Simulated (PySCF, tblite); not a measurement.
# C₄H₁₃FGeSi₂: geometry, infrared bands and NMR shifts, part 2 of 2

tblite 0.8.0 and PySCF 2.14.0. Atoms count from 0. Earlier steps stand in the parts before.

**4. NMR shieldings: PBE0/pcSseg-1**

The job: settings as JSON, then the geometry in Å.

```
{"job": {"kind": "nmr", "xc": "PBE0", "basis": "pcSseg-1"}, "charge": 0, "multiplicity": 1}
C     -3.320014     0.308735     1.257616
C     -2.382276    -0.585737     0.992458
C     -1.342159    -0.464271    -0.055035
C     -1.788600     0.216782    -1.332734
F     -0.912506    -1.768315    -0.395255
Ge     0.343378     0.362363     0.714410
Si     2.197293     0.191412    -0.738204
Si     4.175252    -0.259744     0.384624
H     -4.018923     0.165519     2.063559
H     -3.428882     1.216272     0.688263
H     -2.298330    -1.487223     1.586143
H     -1.009657     0.117234    -2.087595
H     -2.706370    -0.230408    -1.712525
H     -1.958116     1.273486    -1.142894
H     -0.085532     1.748339     1.165580
H      0.513752    -0.338484     2.049019
H      2.242552     1.453744    -1.493211
H      1.854322    -0.826436    -1.738395
H      4.016132    -1.336905     1.364928
H      5.245145    -0.655911    -0.533414
H      4.654618     0.916493     1.116893
```

With the program's defaults for keys left out, this is: GIAO PBE0/pcSseg-1 NMR shielding, non-relativistic, gas phase.

What it wrote:

```text
coarse grid: 78400 points
cycle   1  E = -2914.8798557983  dE = -2.110e-01  |g| = 9.814e-01  |ddm| = 4.115e+00
cycle   2  E = -2914.8292072146  dE =  5.065e-02  |g| = 1.095e+00  |ddm| = 1.179e+00
cycle   3  E = -2914.9693181764  dE = -1.401e-01  |g| = 1.587e-01  |ddm| = 7.996e-01
cycle   4  E = -2914.9728791198  dE = -3.561e-03  |g| = 6.446e-02  |ddm| = 1.523e-01
cycle   5  E = -2914.9735988954  dE = -7.198e-04  |g| = 1.236e-02  |ddm| = 5.332e-02
cycle   6  E = -2914.9736329857  dE = -3.409e-05  |g| = 4.163e-03  |ddm| = 1.510e-02
cycle   7  E = -2914.9736369049  dE = -3.919e-06  |g| = 1.235e-03  |ddm| = 4.873e-03
final grid: 163168 points
cycle   8  E = -2914.9736658593  dE =  3.328e-07  |g| = 1.918e-03  |ddm| = 4.471e-03
cycle   9  E = -2914.9736644365  dE =  1.423e-06  |g| = 3.139e-03  |ddm| = 4.859e-03
cycle  10  E = -2914.9736667524  dE = -2.316e-06  |g| = 2.430e-04  |ddm| = 2.809e-03
cycle  11  E = -2914.9736667676  dE = -1.520e-08  |g| = 5.204e-05  |ddm| = 2.818e-04
cycle  12  E = -2914.9736667681  dE = -4.698e-10  |g| = 8.210e-06  |ddm| = 5.344e-05
converged SCF energy = -2914.9736667681

GIAO shielding tensors (ppm)
atom      isotropic    diamagn.    paramagn.     s11        s22        s33       span
  0 C       70.211     254.924    -184.713    -36.555     76.295    170.893    207.448
  1 C       32.509     256.179    -223.669    -82.819     41.048    139.299    222.117
  2 C       83.856     249.173    -165.317     53.161     62.457    135.949     82.788
  3 C      161.427     249.161     -87.733    148.696    151.991    183.596     34.899
  4 F      356.235     480.326    -124.091    292.571    374.256    401.879    109.309
  5 Ge    1530.252    2760.743   -1230.491   1395.328   1510.363   1685.065    289.736
  6 Si     477.185     882.136    -404.951    466.801    473.883    490.871     24.070
  7 Si     463.168     879.298    -416.130    449.235    462.891    477.378     28.143
  8 H       26.433      27.628      -1.195     23.932     25.180     30.187      6.255
  9 H       26.634      32.623      -5.989     22.731     25.304     31.867      9.136
 10 H       24.721      32.066      -7.345     22.058     23.761     28.343      6.285
 11 H       29.739      31.904      -2.165     24.582     30.636     33.999      9.417
 12 H       29.988      30.031      -0.043     26.132     27.098     36.736     10.604
 13 H       30.016      32.621      -2.605     27.039     27.880     35.129      8.090
 14 H       27.944      32.861      -4.917     21.159     23.882     38.791     17.633
 15 H       27.752      32.925      -5.173     20.790     24.445     38.021     17.231
 16 H       28.129      29.778      -1.649     23.783     26.388     34.217     10.435
 17 H       28.067      30.253      -2.185     23.353     27.572     33.277      9.925
 18 H       28.160      28.898      -0.738     24.162     26.951     33.367      9.205
 19 H       28.034      27.723       0.311     24.201     25.405     34.496     10.296
 20 H       28.174      28.349      -0.175     24.643     26.048     33.832      9.190
```

It took 2.2 min on 1 thread of Arm Neoverse N1, shared host; peak memory 1.2 GiB.

The references, computed at this level on geometries of the same kind, shield at (ppm): 1H TMS 31.72, 13C TMS 186.9, 29Si TMS 349.2, 19F CFCl3 170.9, 73Ge GeMe4 1331. Their shielding less the atom's gives the shift. The references are single molecules in the gas phase, so shifts against H2O, NH3, PH3, H3PO4 or CFCl3 are not on the usual liquid scales and can be off by tens of ppm. Atoms listed in one row are averaged.

```
        atoms                                              environment  σ (ppm)  δ (ppm)
           C1                                                alkene CH     32.5    154.4
           C0                                     terminal =CH2 carbon     70.2    116.7
           C2  allylic fully substituted sp3 carbon bonded to F and Ge     83.9    103.1
           C3                                            methyl carbon    161.4     25.5
          H10                                 hydrogen on an alkene CH    24.72     7.00
           H8                       hydrogen on a terminal =CH2 carbon    26.43     5.28
           H9                       hydrogen on a terminal =CH2 carbon    26.63     5.08
          H15                  hydrogen on a germanium bonded to C, Si    27.75     3.97
          H14                  hydrogen on a germanium bonded to C, Si    27.94     3.77
          H17                   hydrogen on a silicon bonded to Ge, Si    28.07     3.65
H18, H19, H20                       hydrogen on a silicon bonded to Si    28.12     3.59
          H16                   hydrogen on a silicon bonded to Ge, Si    28.13     3.59
H11, H12, H13                              hydrogen on a methyl carbon    29.91     1.80
           F4                                fluorine on an sp3 carbon    356.2   -185.3
          Ge5                           germanium bonded to C, Si, 2 H     1530     -199
          Si7                                silicon bonded to Si, 3 H    463.2   -114.0
          Si6                            silicon bonded to Ge, Si, 2 H    477.2   -128.0
```

Charges from the same density, by scheme (e):

```
atoms  Mulliken    IAO  Hirshfeld  ESP fit
   C0     -0.13  -0.33      -0.10    -0.47
   C1     -0.15  -0.15      -0.05    -0.17
   C2     -0.20   0.12       0.04     0.48
   C3     -0.18  -0.43      -0.13    -0.52
   F4     -0.35  -0.34      -0.12    -0.30
  Ge5      0.09   0.33       0.22     0.06
  Si6      0.14   0.15       0.16     0.15
  Si7      0.22   0.31       0.22     0.24
```

Mayer bond orders: C0–C1 1.94, C1–C2 1.02, C2–C3 1.02, C2–F4 0.78, C2–Ge5 0.81, Ge5–Si6 0.88, Si6–Si7 0.91.

The fields below are evaluated on a grid from the run's orbitals.

Frontier orbitals at PBE0/pcSseg-1, with the share of their density that lies nearest to each atom:

```
orbital  energy (eV)                                     lies on
   HOMO        -7.14   C0 24 %; C1, C2 about 15 % each; Ge5 12 %
   LUMO        -0.77  Ge5 14 %; Si6 13 %; C0, C1 about 11 % each
```

ELF in a plane through or near 7 of the atoms.

Ten even steps from '0' (0.00) to '9' (1.00):
```
0000000000000000000000000000
0000000000000000000000000000
0000000000000000000000000000
0000000000004610000000000000
0000000000059980000068200000
0000001100079990032399800000
0000123420059970166699910000
0000143221035331279389700000
0001325345451714358345100000
0004745388681628544563100000
0028992591267267420231000000
0018994784717425740000000000
0004741230022004145100000000
0000100023431068247500000000
0000000012210099746500000000
0000000000000099612100000000
0000000000000035100000000000
0000000000000000000000000000
0000000000000000000000000000
0000000000000000000000000000
```
The map spans 15.8 Å across and 9.7 Å up, centred on the molecule. Atoms in the plane (x, y in Å): C0 (3.4, 1.0), C3 (1.7, -1.5), Ge5 (-0.3, 0.6), Si6 (-2.2, -0.8), Si7 (-4.2, 0.5), H8 (4.1, 1.7), H15 (-0.4, 2.0).

log10 of the density (e/Å³) in the same plane.

Ten even steps from ' ' (-4.0) to '@' (2.2):
```
                                                        
                                                        
                      ....::....                        
          ............::::--::........::::....          
      ....::::::::::::--======--::----------::..        
      ..::--------::::==++++==------====++++--::        
    ..::--==++++==----==++**++====++++******==::        
    ..::==++++++========++**++====++********==::        
  ..::--==++####++++==++**%%**++++****##**++--::        
  ..::--++++####++++++++**%%****++++****++==--::        
  ..::==++++++++********++++++****++======--::..        
  ..::--==++++++++##@@**++++++++**++====----::          
    ..::------==++++**++======++##**++==--::            
    ..::::::----==++++++==--++**##**++==--..            
        ....::::--======----++****++++==::..            
            ..::::------::::==++++====--::              
              ....::::::....--------::::..              
                  ......    ..::::::....                
                                                        
                                                        
```
The map spans 15.8 Å across and 9.7 Å up, centred on the molecule. Atoms in the plane (x, y in Å): C0 (3.4, 1.0), C3 (1.7, -1.5), Ge5 (-0.3, 0.6), Si6 (-2.2, -0.8), Si7 (-4.2, 0.5), H8 (4.1, 1.7), H15 (-0.4, 2.0).

On the surface of density 0.002 e/bohr³ the electrostatic potential runs from -1.07 V near F4 to 1.07 V near Ge5.

**5. What came out**

The summary covers parts 1 to 2.

| quantity | value |
| --- | --- |
| strongest single infrared mode (GFN2-xTB) | 590 cm⁻¹, 953 km/mol |
| zero-point energy (GFN2-xTB) | 88.9 kcal/mol |
| 13C shifts against TMS (PBE0/pcSseg-1) | 154.4, 116.7, 103.1, 25.5 ppm |
| 1H shifts against TMS (PBE0/pcSseg-1, means over atoms taken as alike) | 7.00, 5.28, 5.08, 3.97, 3.77, 3.65, 3.59, 3.59, 1.80 ppm |
| 19F shifts against CFCl3 (PBE0/pcSseg-1) | -185.3 ppm |
| 73Ge shifts against GeMe4 (PBE0/pcSseg-1) | -199 ppm |
| 29Si shifts against TMS (PBE0/pcSseg-1) | -114.0, -128.0 ppm |
| surface potential, least and greatest | -1.07 V and 1.07 V |

Over 218 steps the energy fell by 0.674 eV; of the close pairs, C2–Ge5 changed most, 1.933 to 2.029 Å. The lowest mode is slightly imaginary (5i cm⁻¹), a soft motion within the noise of the Hessian, so the minimum is not strictly shown. The strongest single mode, at 590 cm⁻¹, is spread over several atoms, H16, H15, H17, H14 among them. Unscaled tight-binding wavenumbers are off by several per cent, some by more. Its intensities can rank the bands wrongly. C1 (alkene CH) lies farthest downfield among carbon, at 154.4 ppm; the olefinic region. The most deshielded hydrogen is H10 (hydrogen on an alkene CH), at 7.00 ppm: attached to an sp2 carbon and in the plane of the double bond. At PBE0/pcSseg-1: Shielding is most anisotropic at Ge5 (span 290 ppm, paramagnetic term -1230 ppm). By nearest atom (PBE0/pcSseg-1), the HOMO sits on C0 24 %; C1, C2 about 15 % each and the LUMO on Ge5 14 %; Si6 13 %. Spin-orbit coupling is left out, which matters for shieldings and couplings at and beside the heavy atoms.
